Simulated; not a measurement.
# YbSi (CsCl type): response to moved atoms and strain, part 2 of 2

Aim: move atoms of YbSi (CsCl type) or strain its cell, and read the forces, the stress and the rise in energy. The start comes from a prototype table, not from a measured structure.

DFT PBE, scalar-relativistic, plane waves, PAW. Earlier steps stand in the parts before.

## 4. Strain e6 = -0.02, atoms carried along

input.yaml

```yaml
crystal:
  lattice:
    - [3.4958790962, -0.034958791, 0.0]
    - [-0.034958791, 3.4958790962, 0.0]
    - [0.0, 0.0, 3.4958790962]
  atoms:
    - { symbol: Yb, position: [0.0, 0.0, 0.0] }
    - { symbol: Si, position: [0.5, 0.5, 0.5] }
basis:
  ecutwfc: 420
  ecutrho_ratio: 4
kpoints:
  mp_grid: { grid: [10, 10, 10] }
hamiltonian:
  xc: pbe
scf:
  occupations: { method: gaussian, width: 0.05 }
output:
  forces: true
  stress: true
  eigenvalues: true
```

Command:

```sh
> dft run input.yaml --threads 2 --pin off --max-ram 2662MiB --backend cpu --events-out ev --progress --plain --runs-dir out
```

Log (excerpt; [...] marks lines left out):

```text
Warning: RAYON_NUM_THREADS=2 ignored (pool sized by the plan → 2); use --threads N
[...]
Pseudopotentials: kind: paw
Pseudopotential: Yb, paw, valence charge 24, recommended cutoff 420 eV (normal), Yb.paw
Pseudopotential: Si, paw, valence charge 4, recommended cutoff 420 eV (normal), Si.paw
Functional definition: PBE
[...]
Crystal: 2 atoms, lattice volume = 42.719 Å³
Basis set: ecut = 420 eV, 831 PW (Γ), exchange–correlation on 48×48×48 points (8 copies of the dense FFT grid, shifted against one another)
Bands: 18, of which v1, the nominal top of the filled ones, is band 14 counted from 1 (13 counted from 0)
Symmetry: 8 space group operations
Space group: Cmmm (ITA 65), of the structure as read, at distance tolerance 3.5e-5 Å
k-points: 186 of 1000
[...]
SCF iter   1: F=—  HF=-14431.597376 eV  |F-HF|=—  |Δ(HF+E_count)|=         —  Δρ=9.17e-3  dr2=3.21e-2  ethr=1.77e-3  ⟨swp⟩=5.7  Hψ=18052  notcnv=0
[...]
SCF iter   7: F=-14431.593635 eV  HF=-14431.593635 eV  |F-HF|=2.81e-8  |Δ(HF+E_count)|=   7.28e-8  Δρ=7.99e-6  dr2=2.82e-8  ethr=3.57e-10  ⟨swp⟩=7.8  Hψ=19234  notcnv=0
[...]
SCF converged after 7 iterations
Free energy (F): -14431.593635 eV
[...]
E sigma→0 (E₀):  -14431.591978 eV
Entropy (-TS):   -0.003314 eV (-1.657 meV/atom)
Fermi energy:    12.471525 eV
[...]
--- Forces (eV/Å), atoms counted from 1 ---
  atom   1  Yb    -0.00000000    -0.00000000     0.00000000
  atom   2  Si     0.00000000    -0.00000000     0.00000000
[...]
--- Stress (GPa, compression-positive) ---
        0.014735       0.627764       0.000000
        0.627764       0.014735       0.000000
        0.000000       0.000000      -0.014676
  P = ⅓ Tr σ = 0.0049 GPa (0.049 kbar)
--- Band table (eV; the first three rows and the last of 186) ---
  k-point 0: bands = ["-38.9298", "-11.1324", "-11.1258", "-11.1210", "2.7313", "11.8688", "11.8690", "11.8692", "11.9507", "11.9531", "11.9565", "11.9860", "12.5348", "12.5379", "14.4054", "14.4175", "14.4332", "17.9845"]
[...]
```

Wall time 4.3 s (2 threads of Arm Neoverse V1, shared host); peak memory 0.4 GiB.

This gives: volume 21.360 Å³/atom, pressure 0.00 GPa, a metal on this mesh.

## 5. Strain e6 = +0.02, atoms carried along

Changes to input.yaml since step 4:

```diff
@@ -2,4 +2,4 @@
   lattice:
-    - [3.4958790962, -0.034958791, 0.0]
-    - [-0.034958791, 3.4958790962, 0.0]
+    - [3.4958790962, 0.034958791, 0.0]
+    - [0.034958791, 3.4958790962, 0.0]
     - [0.0, 0.0, 3.4958790962]
```

Command:

```sh
> dft run input.yaml --threads 2 --pin off --max-ram 2662MiB --backend cpu --events-out ev --progress --plain --runs-dir out
```

Log (excerpt; [...] marks lines left out):

```text
Warning: RAYON_NUM_THREADS=2 ignored (pool sized by the plan → 2); use --threads N
[...]
Pseudopotentials: kind: paw
Pseudopotential: Yb, paw, valence charge 24, recommended cutoff 420 eV (normal), Yb.paw
Pseudopotential: Si, paw, valence charge 4, recommended cutoff 420 eV (normal), Si.paw
Functional definition: PBE
[...]
Crystal: 2 atoms, lattice volume = 42.719 Å³
Basis set: ecut = 420 eV, 831 PW (Γ), exchange–correlation on 48×48×48 points (8 copies of the dense FFT grid, shifted against one another)
Bands: 18, of which v1, the nominal top of the filled ones, is band 14 counted from 1 (13 counted from 0)
Symmetry: 8 space group operations
Space group: Cmmm (ITA 65), of the structure as read, at distance tolerance 3.5e-5 Å
k-points: 186 of 1000
[...]
SCF iter   1: F=—  HF=-14431.597393 eV  |F-HF|=—  |Δ(HF+E_count)|=         —  Δρ=9.17e-3  dr2=3.22e-2  ethr=1.77e-3  ⟨swp⟩=5.7  Hψ=18046  notcnv=0
[...]
SCF iter   7: F=-14431.593635 eV  HF=-14431.593635 eV  |F-HF|=2.32e-8  |Δ(HF+E_count)|=   7.96e-8  Δρ=7.32e-6  dr2=2.54e-8  ethr=3.57e-10  ⟨swp⟩=7.8  Hψ=19190  notcnv=0
[...]
SCF converged after 7 iterations
Free energy (F): -14431.593635 eV
[...]
E sigma→0 (E₀):  -14431.591977 eV
Entropy (-TS):   -0.003314 eV (-1.657 meV/atom)
Fermi energy:    12.471527 eV
[...]
--- Forces (eV/Å), atoms counted from 1 ---
  atom   1  Yb    -0.00000000    -0.00000000     0.00000000
  atom   2  Si     0.00000000     0.00000000     0.00000000
[...]
--- Stress (GPa, compression-positive) ---
        0.014693      -0.627800       0.000000
       -0.627800       0.014693       0.000000
        0.000000       0.000000      -0.014718
  P = ⅓ Tr σ = 0.0049 GPa (0.049 kbar)
--- Band table (eV; the first three rows and the last of 186) ---
  k-point 0: bands = ["-38.9298", "-11.1324", "-11.1258", "-11.1210", "2.7313", "11.8688", "11.8690", "11.8692", "11.9507", "11.9531", "11.9565", "11.9860", "12.5348", "12.5379", "14.4054", "14.4175", "14.4332", "17.9845"]
[...]
```

It took 4.3 s on 2 threads of Arm Neoverse V1, shared host; peak memory 0.4 GiB.

Result: volume 21.360 Å³/atom, pressure 0.00 GPa, a metal on this mesh.

## 6. All atoms moved at random (σ = 0.03 Å), cell strained at random (1 %)

input.yaml

```yaml
crystal:
  lattice:
    - [3.5187532457, -0.0227711044, 0.0127330729]
    - [-0.0227711044, 3.5060281022, 0.0316202915]
    - [0.0127330729, 0.0316202915, 3.4467046519]
  atoms:
    - { symbol: Yb, position: [0.0095130739, 0.0013714467, -0.0108830287] }
    - { symbol: Si, position: [0.4904869261, 0.4986285533, 0.5108830287] }
basis:
  ecutwfc: 420
  ecutrho_ratio: 4
kpoints:
  mp_grid: { grid: [10, 10, 10] }
hamiltonian:
  xc: pbe
scf:
  occupations: { method: gaussian, width: 0.05 }
output:
  forces: true
  stress: true
  eigenvalues: true
```

Command:

```sh
> dft run input.yaml --threads 2 --pin off --max-ram 2662MiB --backend cpu --events-out ev --progress --plain --runs-dir out
```

Log (excerpt; [...] marks lines left out):

```text
Warning: RAYON_NUM_THREADS=2 ignored (pool sized by the plan → 2); use --threads N
[...]
Pseudopotentials: kind: paw
Pseudopotential: Yb, paw, valence charge 24, recommended cutoff 420 eV (normal), Yb.paw
Pseudopotential: Si, paw, valence charge 4, recommended cutoff 420 eV (normal), Si.paw
Functional definition: PBE
[...]
Crystal: 2 atoms, lattice volume = 42.516 Å³
Basis set: ecut = 420 eV, 825 PW (Γ), exchange–correlation on 48×48×48 points (8 copies of the dense FFT grid, shifted against one another)
Bands: 18, of which v1, the nominal top of the filled ones, is band 14 counted from 1 (13 counted from 0)
Symmetry: 1 space group operations
Space group: P1 (ITA 1), of the structure as read, at distance tolerance 3.5e-5 Å
k-points: 504 of 1000 (time reversal used)
[...]
SCF iter   1: F=—  HF=-14431.578252 eV  |F-HF|=—  |Δ(HF+E_count)|=         —  Δρ=8.69e-3  dr2=2.87e-2  ethr=1.77e-3  ⟨swp⟩=5.7  Hψ=49236  notcnv=0
[...]
SCF iter   7: F=-14431.574784 eV  HF=-14431.574784 eV  |F-HF|=3.13e-8  |Δ(HF+E_count)|=   6.93e-8  Δρ=9.47e-6  dr2=3.50e-8  ethr=3.57e-10  ⟨swp⟩=8.0  Hψ=55453  notcnv=0
[...]
SCF converged after 7 iterations
Free energy (F): -14431.574784 eV
[...]
E sigma→0 (E₀):  -14431.573204 eV
Entropy (-TS):   -0.003160 eV (-1.580 meV/atom)
Fermi energy:    12.531425 eV
[...]
--- Forces (eV/Å), atoms counted from 1 ---
  atom   1  Yb    -0.23645774    -0.06483111     0.26059584
  atom   2  Si     0.23644578     0.06482717    -0.26058392
[...]
--- Stress (GPa, compression-positive) ---
        0.407058       0.536440      -0.575119
        0.536441       0.445454      -0.735437
       -0.575117      -0.735436       0.465050
  P = ⅓ Tr σ = 0.4392 GPa (4.392 kbar)
--- Band table (eV; the first three rows and the last of 504) ---
  k-point 0: bands = ["-38.8629", "-11.0712", "-11.0605", "-11.0396", "2.7798", "11.9107", "11.9176", "11.9419", "12.0055", "12.0079", "12.0154", "12.0422", "12.5321", "12.5907", "14.4039", "14.4314", "14.7466", "17.9732"]
[...]
```

Run time: 21 s. Hardware: 2 threads of Arm Neoverse V1, shared host; peak memory 0.64 GiB.

In short: volume 21.258 Å³/atom, pressure 0.44 GPa, a metal on this mesh.

Forces on the atoms, as numbers:

| atom | x (eV/Å) | y (eV/Å) | z (eV/Å) |
| --- | --- | --- | --- |
| Yb1 | -0.236 | -0.065 | 0.261 |
| Si2 | 0.236 | 0.065 | -0.261 |

## 7. All atoms moved at random (σ = 0.15 Å), cell strained at random (1 %)

input.yaml

```yaml
crystal:
  lattice:
    - [3.5108989917, -0.0235898891, -0.0155326805]
    - [-0.0235898891, 3.4951588314, -0.0237035894]
    - [-0.0155326805, -0.0237035894, 3.475517694]
  atoms:
    - { symbol: Yb, position: [-0.008554212, -0.0155004338, 0.0207068523] }
    - { symbol: Si, position: [0.508554212, 0.5155004338, 0.4792931477] }
basis:
  ecutwfc: 420
  ecutrho_ratio: 4
kpoints:
  mp_grid: { grid: [10, 10, 10] }
hamiltonian:
  xc: pbe
scf:
  occupations: { method: gaussian, width: 0.05 }
output:
  forces: true
  stress: true
  eigenvalues: true
```

Command:

```sh
> dft run input.yaml --threads 2 --pin off --max-ram 2662MiB --backend cpu --events-out ev --progress --plain --runs-dir out
```

Log (excerpt; [...] marks lines left out):

```text
Warning: RAYON_NUM_THREADS=2 ignored (pool sized by the plan → 2); use --threads N
[...]
Pseudopotentials: kind: paw
Pseudopotential: Yb, paw, valence charge 24, recommended cutoff 420 eV (normal), Yb.paw
Pseudopotential: Si, paw, valence charge 4, recommended cutoff 420 eV (normal), Si.paw
Functional definition: PBE
[...]
Crystal: 2 atoms, lattice volume = 42.644 Å³
Basis set: ecut = 420 eV, 829 PW (Γ), exchange–correlation on 48×48×48 points (8 copies of the dense FFT grid, shifted against one another)
Bands: 18, of which v1, the nominal top of the filled ones, is band 14 counted from 1 (13 counted from 0)
Symmetry: 1 space group operations
Space group: P1 (ITA 1), of the structure as read, at distance tolerance 3.5e-5 Å
k-points: 504 of 1000 (time reversal used)
[...]
SCF iter   1: F=—  HF=-14431.538627 eV  |F-HF|=—  |Δ(HF+E_count)|=         —  Δρ=8.15e-3  dr2=2.52e-2  ethr=1.77e-3  ⟨swp⟩=5.7  Hψ=49459  notcnv=0
[...]
SCF iter   7: F=-14431.535555 eV  HF=-14431.535555 eV  |F-HF|=4.20e-8  |Δ(HF+E_count)|=   5.04e-8  Δρ=1.01e-5  dr2=3.49e-8  ethr=3.57e-10  ⟨swp⟩=8.0  Hψ=56315  notcnv=0
[...]
SCF converged after 7 iterations
Free energy (F): -14431.535555 eV
[...]
E sigma→0 (E₀):  -14431.533976 eV
Entropy (-TS):   -0.003157 eV (-1.579 meV/atom)
Fermi energy:    12.476732 eV
[...]
--- Forces (eV/Å), atoms counted from 1 ---
  atom   1  Yb     0.21392753     0.35786870    -0.45800974
  atom   2  Si    -0.21391415    -0.35785231     0.45799174
[...]
--- Stress (GPa, compression-positive) ---
        0.858453       0.796068      -0.043416
        0.796070       0.707379      -0.192589
       -0.043420      -0.192592       0.636160
  P = ⅓ Tr σ = 0.7340 GPa (7.340 kbar)
--- Band table (eV; the first three rows and the last of 504) ---
  k-point 0: bands = ["-38.9163", "-11.1246", "-11.1094", "-11.1039", "2.7487", "11.8554", "11.8597", "11.8708", "11.9438", "11.9477", "11.9562", "11.9823", "12.4422", "12.4701", "14.3632", "14.5119", "14.6943", "17.9681"]
[...]
```

Wall time 21 s (2 threads of Arm Neoverse V1, shared host); peak memory 0.65 GiB.

Read off: volume 21.322 Å³/atom, pressure 0.73 GPa, no gap.

Forces on the atoms, as numbers:

```
atom  x (eV/Å)  y (eV/Å)  z (eV/Å)
 Yb1     0.214     0.358    -0.458
 Si2    -0.214    -0.358     0.458
```

## 8. The distortions side by side

This closing draws on all 2 parts.

| change | change of free energy (meV/atom) | largest force (eV/Å) | largest change of stress (GPa) |
| --- | --- | --- | --- |
| atom 2 (Si) moved 0.02 Å along y | 0.32 | 0.065 | 0.01 |
| atom 1 (Yb) moved 0.08 Å along y | 5.16 | 0.258 | 0.14 |
| strain e6 = -0.02, atoms carried along | 0.80 | 0.000 | 0.63 |
| strain e6 = +0.02, atoms carried along | 0.80 | 0.000 | 0.63 |
| all atoms moved at random (σ = 0.03 Å), cell strained at random (1 %) | 10.23 | 0.358 | 0.74 |
| all atoms moved at random (σ = 0.15 Å), cell strained at random (1 %) | 29.84 | 0.619 | 0.87 |

Moving atom 2 by 0.02 Å meets a restoring force of 0.065 eV/Å along the move, a force constant of about 3.2 eV/Å². Moving atom 1 by 0.08 Å meets a restoring force of 0.258 eV/Å along the move, a force constant of about 3.2 eV/Å². The strain e6 = -0.02 changes that stress component by +0.63 GPa (compression positive), a ratio of 31 GPa; that is a secant over a finite strain with the atoms carried along, not the elastic constant. The strain e6 = +0.02 changes that stress component by -0.63 GPa (compression positive), a ratio of 31 GPa; that is a secant over a finite strain with the atoms carried along, not the elastic constant. No change lowers the energy by more than 0.5 meV/atom; other distortions weren't tried. Spin polarisation wasn't allowed in this run. No U acts on the 4f shell, so its levels can lie too near the Fermi level. Spin–orbit coupling is left out, though the cell holds Yb; it splits the 4f levels.
